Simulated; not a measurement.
# Nb3C2: one candidate structure, part 2 of 2

Aim: relax Nb3C2 from this start, A-type sesquioxide type (P-3m1, No. 164), and see where it ends.

DFT PBE, scalar-relativistic, plane waves, PAW.

**4. The relaxation**

File input.yaml:

```yaml
crystal:
  lattice:
    - [3.1700441826, 0.0, 0.0]
    - [-1.5850220913, 2.7453387932, 0.0]
    - [0.0, 0.0, 7.508615928]
  atoms:
    - { symbol: Nb, position: [0.0, 0.0, 0.0] }
    - { symbol: Nb, position: [0.3333333333, 0.6666666667, 0.6712632249] }
    - { symbol: Nb, position: [0.6666666667, 0.3333333333, 0.3287367751] }
    - { symbol: C, position: [0.3333333333, 0.6666666667, 0.1766066994] }
    - { symbol: C, position: [0.6666666667, 0.3333333333, 0.8233933006] }
basis:
  ecutwfc: 420
kpoints:
  mp_grid: { grid: [12, 12, 6] }
hamiltonian:
  xc: pbe
scf:
  occupations: { method: gaussian, width: 0.1 }
output:
  forces: true
  stress: true
  eigenvalues: true
relax:
  adjacent_minimum: "off"
  f_tol: 0.01
  max_steps: 80
  cell: { stress_tol: 0.05 }
```

Run with:

```console
$ dft run input.yaml --threads 1 --pin off --max-ram 2560MiB --backend cpu --events-out ev --progress --plain --runs-dir out
```

The log of the run:

```text
Warning: RAYON_NUM_THREADS=1 ignored (pool sized by the plan → 1); use --threads N
Engine: dft, aarch64-unknown-linux-gnu
Pseudopotentials: kind: paw
Pseudopotential: Nb, paw, valence charge 13, recommended cutoff 420 eV (normal), Nb.paw
Pseudopotential: C, paw, valence charge 4, recommended cutoff 420 eV (normal), C.paw
Functional definition: PBE
  parameter kappa = 0.804
  parameter beta = 0.06672455060314922
  exchange = pbe_x(kappa = kappa, mu = beta*pi^2/3)
  correlation = pbe_c(beta = beta)
Crystal: 5 atoms, lattice volume = 65.346 Å³
Basis set: ecut = 420 eV, 1273 PW (Γ), exchange–correlation on 48×48×108 points (8 copies of the dense FFT grid, shifted against one another)
Bands: 29, of which v1, the nominal top of the filled ones, is band 24 counted from 1 (23 counted from 0)
Symmetry: 12 space group operations
Space group: P-3m1 (ITA 164), of the structure as read, at distance tolerance 4.0e-5 Å
k-points: 100 of 864
Non-local potential: Nb, projectors of the file, l = 0: 3, l = 1: 2, l = 2: 2, l = 3: 1
Non-local potential: C, projectors of the file, l = 0: 2, l = 1: 2, l = 2: 1
PAW form: soft (Blöchl's): semilocal exchange-correlation on the pseudo side does not see the compensation charge
PAW one-centre angular grid: Nb, 590 points (default); XC on 64 Gauss nodes
PAW one-centre angular grid: C, 110 points (default); XC on 64 Gauss nodes
Initial density: superposition of atomic densities (neutral atoms: chi_scale 0, normalization atom), corrected by the library's trained network
Initial wavefunctions: pseudopotential atomic-orbital guess
Functional: x = pbe(κ = 0.804, μ = 0.2195149727645171), c = pbe(β = 0.06672455060314922)
SCF iter   1: F=—  HF=-14161.279670 eV  |F-HF|=—  |Δ(HF+E_count)|=         —  Δρ=4.93e-3  dr2=1.12e-2  ethr=1.77e-3  ⟨swp⟩=5.0  Hψ=11806  notcnv=0
preconditioner: auto → Kerker (q_TF=auto, 2.582 Å⁻¹)  [metal: Δε(μ)=0.011 eV  Ē_g=6.569 eV  σ=0.100 eV  W_gap=0.06  n_scr=24 (ndim 8)  ℏωp=22.0 eV  f_vac=0.000  D(μ)=2.51/eV (n_scr^D=24)]
SCF iter   2: F=—  HF=-14161.278363 eV  |F-HF|=—  |Δ(HF+E_count)|=   1.31e-3  Δρ=2.75e-3  dr2=3.52e-3  ethr=2.38e-5  ⟨swp⟩=1.0  Hψ=3700  notcnv=0
SCF iter   3: F=—  HF=-14161.278158 eV  |F-HF|=—  |Δ(HF+E_count)|=   2.04e-4  Δρ=4.09e-4  dr2=1.33e-4  ethr=7.48e-6  ⟨swp⟩=2.3  Hψ=3641  notcnv=0
SCF iter   4: F=—  HF=-14161.278138 eV  |F-HF|=—  |Δ(HF+E_count)|=   2.00e-5  Δρ=1.08e-4  dr2=9.45e-6  ethr=2.83e-7  ⟨swp⟩=2.1  Hψ=3368  notcnv=0
SCF iter   5: F=—  HF=-14161.278133 eV  |F-HF|=—  |Δ(HF+E_count)|=   5.62e-6  Δρ=2.85e-5  dr2=8.44e-7  ethr=2.01e-8  ⟨swp⟩=2.0  Hψ=3263  notcnv=0
SCF iter   6: F=-14161.278133 eV  HF=-14161.278133 eV  |F-HF|=4.17e-8  |Δ(HF+E_count)|=   1.01e-7  Δρ=5.40e-6  dr2=5.66e-8  ethr=2.13e-10  ⟨swp⟩=7.3  Hψ=11297  notcnv=0
SCF 1 converged in 6 iterations: F = -14161.278133 eV  dr2 = 5.66e-8
relax step   1: F+E_penalty+E_count = -14161.27813254 eV  Δ(F+E_penalty+E_count) = +0.000e0 eV  max|allowed force component| = 1.395e-1 eV/Å  Δτ_max = 0.0000 Å  P = +0.574 GPa  Ω = 65.346 Å³  (6 SCF iters, dr2 threshold 1.00e-7 eV, accepted)
Crystal: 5 atoms, lattice volume = 67.924 Å³
Basis set: ecut = 420 eV, 1335 PW (Γ), exchange–correlation on 48×48×108 points (8 copies of the dense FFT grid, shifted against one another)
Initial density: handed on by an earlier stage of this run
Initial wavefunctions: those handed on with the density
iter 1 solved again at ethr=1.33e-3 eV; its pass at ethr=3.10e-3 eV (dr2=6.27e-1 eV) is discarded
SCF iter   1: F=—  HF=-14161.168995 eV  |F-HF|=—  |Δ(HF+E_count)|=         —  Δρ=1.39e-2  dr2=6.29e-1  ethr=1.33e-3  ⟨swp⟩=1.0  Hψ=17017  notcnv=0
preconditioner: auto → Kerker (q_TF=auto, 2.566 Å⁻¹)  [metal: Δε(μ)=0.013 eV  Ē_g=6.547 eV  σ=0.100 eV  W_gap=0.07  n_scr=24 (ndim 8)  ℏωp=21.6 eV  f_vac=0.000  D(μ)=3.22/eV (n_scr^D=36)]
SCF iter   2: F=—  HF=-14161.134013 eV  |F-HF|=—  |Δ(HF+E_count)|=   3.50e-2  Δρ=7.79e-3  dr2=2.07e-1  ethr=1.33e-3  ⟨swp⟩=1.1  Hψ=2910  notcnv=0
SCF iter   3: F=—  HF=-14161.117197 eV  |F-HF|=—  |Δ(HF+E_count)|=   1.68e-2  Δρ=1.21e-3  dr2=3.25e-3  ethr=4.40e-4  ⟨swp⟩=1.6  Hψ=3045  notcnv=0
SCF iter   4: F=—  HF=-14161.116779 eV  |F-HF|=—  |Δ(HF+E_count)|=   4.18e-4  Δρ=2.83e-4  dr2=8.45e-5  ethr=6.92e-6  ⟨swp⟩=2.2  Hψ=4183  notcnv=0
SCF iter   5: F=—  HF=-14161.116790 eV  |F-HF|=—  |Δ(HF+E_count)|=   1.11e-5  Δρ=7.67e-5  dr2=5.75e-6  ethr=1.80e-7  ⟨swp⟩=2.0  Hψ=3891  notcnv=0
SCF iter   6: F=-14161.116789 eV  HF=-14161.116789 eV  |F-HF|=7.69e-8  |Δ(HF+E_count)|=   7.43e-7  Δρ=2.30e-5  dr2=3.94e-7  ethr=1.06e-9  ⟨swp⟩=7.9  Hψ=13702  notcnv=0
the search or the solves at the SCF's close seem to have found levels that the self-consistency loop had missed (the run counts 1). By its estimate they hold under 1e-12 electrons; where the run keeps them, the occupations were computed again with them
SCF 2 converged in 6 iterations: F = -14161.116789 eV  dr2 = 3.94e-7
relax step   2: F+E_penalty+E_count = -14161.11678922 eV  Δ(F+E_penalty+E_count) = +1.613e-1 eV  max|allowed force component| = 9.079e-1 eV/Å  Δτ_max = 0.1001 Å  P = -2.940 GPa  Ω = 67.924 Å³  energy of the carried Pulay correction = -2.732e-3 eV  (6 SCF iters, dr2 threshold 5.00e-7 eV, rejected (line search))
Crystal: 5 atoms, lattice volume = 65.708 Å³
Basis set: ecut = 420 eV, 1261 PW (Γ), exchange–correlation on 48×48×108 points (8 copies of the dense FFT grid, shifted against one another)
iter 1 solved again at ethr=8.46e-4 eV; its pass at ethr=3.10e-3 eV (dr2=3.97e-1 eV) is discarded
SCF iter   1: F=—  HF=-14161.316045 eV  |F-HF|=—  |Δ(HF+E_count)|=         —  Δρ=1.17e-2  dr2=4.02e-1  ethr=8.46e-4  ⟨swp⟩=1.0  Hψ=16924  notcnv=0
preconditioner: auto → Kerker (q_TF=auto, 2.580 Å⁻¹)  [metal: Δε(μ)=0.024 eV  Ē_g=6.576 eV  σ=0.100 eV  W_gap=0.13  n_scr=24 (ndim 8)  ℏωp=22.0 eV  f_vac=0.000  D(μ)=2.32/eV (n_scr^D=24)]
SCF iter   2: F=—  HF=-14161.293455 eV  |F-HF|=—  |Δ(HF+E_count)|=   2.26e-2  Δρ=6.70e-3  dr2=1.38e-1  ethr=8.46e-4  ⟨swp⟩=1.1  Hψ=2909  notcnv=0
SCF iter   3: F=—  HF=-14161.281455 eV  |F-HF|=—  |Δ(HF+E_count)|=   1.20e-2  Δρ=9.78e-4  dr2=1.46e-3  ethr=2.94e-4  ⟨swp⟩=1.4  Hψ=3007  notcnv=0
SCF iter   4: F=—  HF=-14161.281179 eV  |F-HF|=—  |Δ(HF+E_count)|=   2.77e-4  Δρ=2.12e-4  dr2=7.65e-5  ethr=3.10e-6  ⟨swp⟩=2.1  Hψ=3906  notcnv=0
SCF iter   5: F=—  HF=-14161.281164 eV  |F-HF|=—  |Δ(HF+E_count)|=   1.48e-5  Δρ=5.21e-5  dr2=2.22e-6  ethr=1.63e-7  ⟨swp⟩=2.0  Hψ=3365  notcnv=0
SCF iter   6: F=—  HF=-14161.281165 eV  |F-HF|=—  |Δ(HF+E_count)|=   1.66e-6  Δρ=1.17e-5  dr2=9.73e-8  ethr=4.72e-9  ⟨swp⟩=2.2  Hψ=4121  notcnv=0  defer=1
SCF iter   7: F=—  HF=-14161.281165 eV  |F-HF|=—  |Δ(HF+E_count)|=   1.11e-8  Δρ=2.83e-6  dr2=6.71e-9  ethr=2.07e-10  ⟨swp⟩=2.0  Hψ=3991  notcnv=0  defer=1
SCF iter   8: F=—  HF=-14161.281165 eV  |F-HF|=—  |Δ(HF+E_count)|=  9.08e-10  Δρ=7.16e-7  dr2=4.63e-10  ethr=1.43e-11  ⟨swp⟩=2.0  Hψ=4017  notcnv=0  defer=1
SCF iter   9: F=-14161.281165 eV  HF=-14161.281165 eV  |F-HF|=3.64e-12  |Δ(HF+E_count)|=  3.64e-11  Δρ=1.45e-7  dr2=1.28e-11  ethr=1.00e-12  ⟨swp⟩=4.9  Hψ=10426  notcnv=0
the search or the solves at the SCF's close seem to have found levels that the self-consistency loop had missed (the run counts 1). By its estimate they hold under 1e-12 electrons; where the run keeps them, the occupations were computed again with them
SCF 3 converged in 9 iterations: F = -14161.281165 eV  dr2 = 1.28e-11
relax step   3: F+E_penalty+E_count = -14161.28116545 eV  Δ(F+E_penalty+E_count) = -3.033e-3 eV  max|allowed force component| = 5.285e-2 eV/Å  Δτ_max = 0.0122 Å  P = -0.171 GPa  Ω = 65.708 Å³  energy of the carried Pulay correction = -3.903e-4 eV  (9 SCF iters, accepted)
Crystal: 5 atoms, lattice volume = 65.616 Å³
iter 1 solved again at ethr=1.42e-6 eV; its pass at ethr=3.10e-3 eV (dr2=6.69e-4 eV) is discarded
SCF iter   1: F=—  HF=-14161.281660 eV  |F-HF|=—  |Δ(HF+E_count)|=         —  Δρ=4.86e-4  dr2=6.58e-4  ethr=1.42e-6  ⟨swp⟩=2.0  Hψ=14882  notcnv=0
preconditioner: auto → Kerker (q_TF=auto, 2.581 Å⁻¹)  [metal: Δε(μ)=0.014 eV  Ē_g=6.577 eV  σ=0.100 eV  W_gap=0.08  n_scr=24 (ndim 8)  ℏωp=22.0 eV  f_vac=0.000  D(μ)=2.64/eV (n_scr^D=24)]
SCF iter   2: F=—  HF=-14161.281623 eV  |F-HF|=—  |Δ(HF+E_count)|=   3.69e-5  Δρ=2.65e-4  dr2=2.02e-4  ethr=1.40e-6  ⟨swp⟩=1.1  Hψ=2916  notcnv=0
SCF iter   3: F=—  HF=-14161.281601 eV  |F-HF|=—  |Δ(HF+E_count)|=   2.25e-5  Δρ=4.23e-5  dr2=5.28e-6  ethr=4.30e-7  ⟨swp⟩=1.3  Hψ=2952  notcnv=0
iter 4 did not close the SCF: its close was put off for the readings that it lacked (scf_convergence_deferred on its scf_iter line)
SCF iter   4: F=-14161.281599 eV  HF=-14161.281600 eV  |F-HF|=2.22e-7  |Δ(HF+E_count)|=   1.01e-6  Δρ=1.24e-5  dr2=2.79e-7  ethr=1.12e-8  ⟨swp⟩=1.6  Hψ=3063  notcnv=0
iter 5 did not close the SCF: its close was put off for the readings that it lacked (scf_convergence_deferred on its scf_iter line)
SCF iter   5: F=-14161.281600 eV  HF=-14161.281600 eV  |F-HF|=1.42e-8  |Δ(HF+E_count)|=   4.51e-8  Δρ=5.59e-6  dr2=2.27e-8  ethr=5.93e-10  ⟨swp⟩=2.0  Hψ=4048  notcnv=0
SCF iter   6: F=-14161.281600 eV  HF=-14161.281600 eV  |F-HF|=8.79e-10  |Δ(HF+E_count)|=   4.47e-9  Δρ=1.20e-6  dr2=1.50e-9  ethr=4.84e-11  ⟨swp⟩=1.9  Hψ=7879  notcnv=0
SCF 4 converged in 6 iterations: F = -14161.281600 eV  dr2 = 1.50e-9
relax step   4: F+E_penalty+E_count = -14161.28159955 eV  Δ(F+E_penalty+E_count) = -4.341e-4 eV  max|allowed force component| = 5.634e-3 eV/Å  Δτ_max = 0.0034 Å  P = +0.004 GPa  Ω = 65.616 Å³  energy of the carried Pulay correction = -2.908e-4 eV  (6 SCF iters, dr2 threshold 5.00e-7 eV, accepted)
Initial wavefunctions: pseudopotential atomic-orbital guess (no wavefunctions were taken with the density)
iter 1 solved again at ethr=1.06e-7 eV; its pass at ethr=3.10e-3 eV (dr2=5.00e-5 eV) is discarded
SCF iter   1: F=—  HF=-14161.281893 eV  |F-HF|=—  |Δ(HF+E_count)|=         —  Δρ=2.71e-5  dr2=5.15e-8  ethr=1.06e-7  ⟨swp⟩=3.1  Hψ=18767  notcnv=0
preconditioner: auto → Kerker (q_TF=auto, 2.581 Å⁻¹)  [metal: Δε(μ)=0.018 eV  Ē_g=6.577 eV  σ=0.100 eV  W_gap=0.10  n_scr=24 (ndim 8)  ℏωp=22.0 eV  f_vac=0.000  D(μ)=2.66/eV (n_scr^D=24)]
SCF iter   2: F=—  HF=-14161.281889 eV  |F-HF|=—  |Δ(HF+E_count)|=   4.44e-6  Δρ=1.44e-5  dr2=1.36e-8  ethr=1.10e-10  ⟨swp⟩=2.6  Hψ=5424  notcnv=0
SCF iter   3: F=—  HF=-14161.281889 eV  |F-HF|=—  |Δ(HF+E_count)|=   1.37e-7  Δρ=8.43e-7  dr2=3.05e-10  ethr=2.90e-11  ⟨swp⟩=2.0  Hψ=4044  notcnv=0
iter 4 did not close the SCF: its close was put off for the readings that it lacked (scf_convergence_deferred on its scf_iter line)
SCF iter   4: F=-14161.281889 eV  HF=-14161.281889 eV  |F-HF|=7.28e-12  |Δ(HF+E_count)|=  2.36e-11  Δρ=2.15e-7  dr2=2.43e-11  ethr=1.00e-12  ⟨swp⟩=2.0  Hψ=4052  notcnv=0
iter 5 did not close the SCF: its close was put off for the readings that it lacked (scf_convergence_deferred on its scf_iter line)
SCF iter   5: F=-14161.281889 eV  HF=-14161.281889 eV  |F-HF|=1.82e-12  |Δ(HF+E_count)|=    0.00e0  Δρ=5.18e-8  dr2=1.77e-12  ethr=1.00e-12  ⟨swp⟩=1.0  Hψ=2900  notcnv=0
iter 6 did not close the SCF: its close was put off for the readings that it lacked (scf_convergence_deferred on its scf_iter line)
SCF iter   6: F=-14161.281889 eV  HF=-14161.281889 eV  |F-HF|=1.82e-12  |Δ(HF+E_count)|=  5.46e-12  Δρ=1.74e-8  dr2=2.35e-13  ethr=1.00e-12  ⟨swp⟩=1.0  Hψ=2900  notcnv=0
iter 7 did not close the SCF: its close was put off for the readings that it lacked (scf_convergence_deferred on its scf_iter line)
SCF iter   7: F=-14161.281889 eV  HF=-14161.281889 eV  |F-HF|=3.64e-12  |Δ(HF+E_count)|=  5.46e-12  Δρ=8.97e-9  dr2=7.38e-14  ethr=1.00e-12  ⟨swp⟩=1.0  Hψ=2900  notcnv=0
SCF iter   8: F=-14161.281889 eV  HF=-14161.281889 eV  |F-HF|=5.46e-12  |Δ(HF+E_count)|=  3.64e-12  Δρ=1.01e-9  dr2=1.38e-15  ethr=1.00e-12  ⟨swp⟩=1.5  Hψ=6301  notcnv=0
SCF 5 converged in 8 iterations: F = -14161.281889 eV  dr2 = 1.38e-15
relax step   5: F+E_penalty+E_count = -14161.28188907 eV  Δ(F+E_penalty+E_count) = -2.895e-4 eV  max|allowed force component| = 5.620e-3 eV/Å  Δτ_max = 0.0000 Å  P = +0.010 GPa  Ω = 65.616 Å³  stress off target by 2.33e-2 GPa  SCF on the basis re-selected at this cell (its energy is not comparable with the rows above)  (8 SCF iters)
basis re-selected at this cell: Δ(F+E_penalty+E_count) = -2.895e-4 eV, ΔP = +0.005 GPa vs the last step (what re-selecting the basis moved, of the pressure what is left beyond the Pulay correction that the steps carried, after the strain that the cell walked since its last selection, with what the two solves' SCF thresholds leave and, on support functions, any second-order correction that the steps lacked; it is no measure of the basis error at this ecutwfc). This SCF's stress stands 2.33e-2 GPa from its target on what of the cell is left free (relax.cell.stress_tol is 5.00e-2 GPa) and its largest allowed force component is 5.62e-3 eV/Å (relax.f_tol is 1.00e-2 eV/Å): within both
SCF converged after 8 iterations
Free energy (F): -14161.281889 eV
Harris-Foulkes:  -14161.281889 eV  (|F-HF|=5.46e-12)
Internal energy: -14161.268610 eV  (E = F + TS)
E sigma→0 (E₀):  -14161.275249 eV
Entropy (-TS):   -0.013279 eV (-2.656 meV/atom)
Fermi energy:    17.412312 eV
--- Per-component energies (eV) ---
  E_band       = -181.729752
  E_kinetic    = 1361.573220
  E_local      = -2351.106595  (includes V_loc(G=0)·N_el)
  E_nonlocal   = 407.476350
  E_hartree    = 747.014794
  E_xc         = -625.172461
  E_vxc        = -761.298603  (∫ρ·V_xc dr)
  E_paw        = -9415.993529  (= ΣΔE_a)
  E_vpaw       = -332.403745  (= ΣTr[D̂ρ^β])
  E_aug_tail   = 0.000033  (compensation charges beyond the density's cutoff)
  E_ewald      = -4285.060422
  E_smearing   = -0.013279  (= −TS)
  E_closure    = -0.000000  (closes the sum)
  Σ components = -14161.281889   (vs F -14161.281889, Δ=0.00e0)
--- Forces (eV/Å), atoms counted from 1 ---
  atom   1  Nb     0.00000000    -0.00000000     0.00000000
  atom   2  Nb     0.00000000     0.00000000    -0.00561989
  atom   3  Nb     0.00000000    -0.00000000     0.00561989
  atom   4  C     -0.00000000     0.00000000    -0.00447683
  atom   5  C      0.00000000    -0.00000000     0.00447683
  max |Σ_I F_I| component: 3.70e-17 eV/Å
--- Stress (GPa, compression-positive) ---
        0.003077       0.000000       0.000000
        0.000000       0.003077      -0.000000
        0.000000      -0.000000       0.023256
  P = ⅓ Tr σ = 0.0098 GPa (0.098 kbar)
--- Band table (eV; the first three rows and the last of 100) ---
  k-point 0: bands = ["-38.0835", "-37.5435", "-37.5067", "-14.4379", "-13.8968", "-13.8968", "-13.8105", "-13.3852", "-13.3852", "-13.3424", "-13.3408", "-13.3408", "4.8405", "6.5776", "10.6104", "12.9290", "12.9290", "13.2645", "14.3094", "14.3094", "15.5630", "16.5267", "16.5267", "16.8948", "18.5105", "18.5105", "19.0675", "19.0675", "19.3590"]
  k-point 1: bands = ["-38.0834", "-37.5450", "-37.5052", "-14.4512", "-13.8969", "-13.8969", "-13.7725", "-13.3843", "-13.3843", "-13.3674", "-13.3416", "-13.3416", "4.8698", "6.5285", "10.6427", "12.9111", "12.9111", "13.2433", "14.3556", "14.3556", "15.6304", "16.5693", "16.5693", "16.7861", "18.3718", "18.3718", "18.6802", "18.6802", "19.7134"]
  k-point 2: bands = ["-38.0832", "-37.5477", "-37.5027", "-14.4754", "-13.8970", "-13.8970", "-13.6804", "-13.4360", "-13.3825", "-13.3825", "-13.3433", "-13.3433", "4.9334", "6.4266", "10.7074", "12.8776", "12.8776", "13.1997", "14.4490", "14.4490", "15.8203", "16.5210", "16.6681", "16.6681", "18.0959", "18.0959", "18.3281", "18.3281", "19.9279"]
  k-point 99: bands = ["-38.0001", "-37.4507", "-37.4507", "-14.3745", "-14.3745", "-14.2613", "-13.8053", "-13.8053", "-13.7109", "-13.6932", "-13.4916", "-13.4916", "6.5569", "6.5569", "11.8165", "12.5722", "12.5722", "12.9969", "13.4947", "13.4947", "15.7594", "16.3745", "16.3745", "17.3141", "18.8742", "18.8742", "19.7764", "20.2135", "21.0221"]
--- Relaxed structure (4 steps of the walk, 3 accepted, 1 SCFs on fresh bases) ---
  F+E_penalty+E_count = -14161.28188907 eV   max|allowed force component| = 5.620e-3 eV/Å   (the final SCF, on the basis selected at the relaxed cell)
  cell:  # Å, volume = 65.6159 Å³
    - [3.166425455809609, 1.6168167768078525e-33, 7.073573398534356e-34]
    - [-1.5832127279048045, 2.742204883920842, 7.05208992492314e-33]
    - [1.675457590784759e-33, 2.0255085517165743e-32, 7.5568401521264095]
  atoms:
    - { symbol: Nb, position: [-1.3556112007930689e-34, -8.886011697027961e-35, 1.6472184286297693e-83] }
    - { symbol: Nb, position: [0.3333333333333333, 0.6666666666666666, 0.6724378059041688] }
    - { symbol: Nb, position: [0.6666666666666666, 0.3333333333333333, 0.32756219409583115] }
    - { symbol: C, position: [0.3333333333333333, 0.6666666666666666, 0.17659114606614384] }
    - { symbol: C, position: [0.6666666666666666, 0.3333333333333333, 0.8234088539338561] }
```

It took 57 s on 1 thread of Arm Neoverse V1, shared host; peak memory 0.44 GiB.

Step by step:

```
step  E - E(step 1) (eV/cell)  largest force component (eV/Å)  pressure (GPa)  volume (Å³)
   1                   0.0000                          0.1395            0.57        65.35
   2                   0.1613                          0.9079           -2.94        67.92
   3                  -0.0030                          0.0528           -0.17        65.71
   4                  -0.0035                          0.0056            0.00        65.62
   5                  -0.0038                          0.0056            0.01        65.62
```

Step 1 is the start. Step 5 repeats the geometry before it on a plane-wave basis chosen anew for that cell, so its energy need not be comparable with the rows above. Step 2 was tried and not accepted.

|  | before | after | change |
| --- | --- | --- | --- |
| a (Å) | 3.170 | 3.166 | -0.1 % |
| b (Å) | 3.170 | 3.166 | -0.1 % |
| c (Å) | 7.509 | 7.557 | +0.6 % |
| volume (Å³/atom) | 13.07 | 13.12 | +0.4 % |
| shortest distance (Å) | 2.157 | 2.155 | -0.1 % |
| space group (0.01 Å) | P-3m1 | P-3m1 | same |

Forces and stress were held to the start's 12 operations: a distortion of lower symmetry was not tested.

**5. A run with other settings**

File input.yaml:

```yaml
crystal:
  lattice:
    - [2.53314036, 0.0, 0.0]
    - [-1.26657018, 2.19376391, 0.0]
    - [0.0, 0.0, 6.04547212]
  atoms:
    - { symbol: Nb, position: [0.0, 0.0, 0.0] }
    - { symbol: Nb, position: [0.3333333333, 0.6666666667, 0.6724378059] }
    - { symbol: Nb, position: [0.6666666667, 0.3333333333, 0.3275621941] }
    - { symbol: C, position: [0.3333333333, 0.6666666667, 0.1765911461] }
    - { symbol: C, position: [0.6666666667, 0.3333333333, 0.8234088539] }
basis:
  ecutwfc: 420
kpoints:
  mp_grid: { grid: [12, 12, 6] }
hamiltonian:
  xc: pbe
scf:
  occupations: { method: gaussian, width: 0.1 }
  max_iter: 100
output:
  forces: true
  eigenvalues: true
  stress: true
```

Run with:

```console
$ dft run input.yaml --threads 1 --pin off --max-ram 2560MiB --backend cpu --events-out ev --progress --plain --runs-dir out
```

The log of the run (excerpt; [...] marks lines left out):

```text
Warning: RAYON_NUM_THREADS=1 ignored (pool sized by the plan → 1); use --threads N
[...]
Pseudopotentials: kind: paw
Pseudopotential: Nb, paw, valence charge 13, recommended cutoff 420 eV (normal), Nb.paw
Pseudopotential: C, paw, valence charge 4, recommended cutoff 420 eV (normal), C.paw
Functional definition: PBE
[...]
Crystal: 5 atoms, lattice volume = 33.595 Å³
Basis set: ecut = 420 eV, 639 PW (Γ), exchange–correlation on 36×36×90 points (8 copies of the dense FFT grid, shifted against one another)
Bands: 29, of which v1, the nominal top of the filled ones, is band 24 counted from 1 (23 counted from 0)
Symmetry: 12 space group operations
Space group: P-3m1 (ITA 164), of the structure as read, at distance tolerance 3.2e-5 Å
k-points: 100 of 864
[...]
SCF iter   1: F=—  HF=-14127.565045 eV  |F-HF|=—  |Δ(HF+E_count)|=         —  Δρ=1.59e-1  dr2=7.09e0  ethr=1.77e-3  ⟨swp⟩=6.0  Hψ=13574  notcnv=0
[...]
SCF iter   7: F=-14124.819528 eV  HF=-14124.819528 eV  |F-HF|=1.03e-8  |Δ(HF+E_count)|=   1.19e-7  Δρ=1.17e-5  dr2=3.27e-8  ethr=2.13e-10  ⟨swp⟩=10.4  Hψ=14691  notcnv=0
[...]
SCF converged after 7 iterations
Free energy (F): -14124.819528 eV
[...]
E sigma→0 (E₀):  -14124.815803 eV
Entropy (-TS):   -0.007451 eV (-1.490 meV/atom)
Fermi energy:    35.332656 eV
[...]
--- Forces (eV/Å), atoms counted from 1 ---
  atom   1  Nb    -0.00000000     0.00000000     0.00000000
  atom   2  Nb    -0.00000000    -0.00000000   -20.09742372
  atom   3  Nb     0.00000000     0.00000000    20.09742372
  atom   4  C      0.00000000    -0.00000000    -1.42955397
  atom   5  C     -0.00000000     0.00000000     1.42955397
[...]
--- Stress (GPa, compression-positive) ---
      617.776877       0.000000       0.000000
        0.000000     617.776877       0.000000
        0.000000       0.000000     616.802451
  P = ⅓ Tr σ = 617.4521 GPa (6174.521 kbar)
--- Band table (eV; the first three rows and the last of 100) ---
[...]
```

Wall time 6.5 s (1 thread of Arm Neoverse V1, shared host); peak memory 0.34 GiB.

**6. Can this result be trusted?**

This run ends as converged. It gives a pressure of 617 GPa and a largest force of 20.1 eV/Å, far from the sound run.

All distances are much too short, so cores begin to overlap. The shortest distance in the input is 1.72 Å, between atoms 2 (Nb) and 5 (C).

The cure: restore the intended size.

```csv
run,ending,energy change,pressure (GPa),gap (eV),force (eV/Å),cycles,time
step 4,converged,0,0.0,0.00,0.01,-,57 s
altered,converged,+7.29 eV/atom,617.5,0.00,20.10,7,6.5 s
```

Changing the structure moves the energy by +7.29 eV/atom, and the pressure goes from 0.0 to 617.5 GPa and the largest force goes from 0.01 to 20.10 eV/Å.

**7. Results**

What follows sums up all 2 parts. Changes of volume or cell count from the first structure of part 1.

Formation energies count from the elements, computed with the same settings in runs not shown here.

| quantity | value |
| --- | --- |
| cell | a = 3.166 Å, b = 3.166 Å, c = 7.557 Å, α = 90.00°, β = 90.00°, γ = 120.00° |
| space group | P-3m1 (No. 164) |
| volume | 13.12 Å³/atom |
| gap on the mesh | none (metal) |
| formation energy from the elements | -0.507 eV/atom |

The space group stayed P-3m1, and from the first guess the volume went from 12.27 to 13.12 Å³/atom. With -0.51 eV/atom it lies under the elements, which doesn't yet make it stable against other compounds of them.
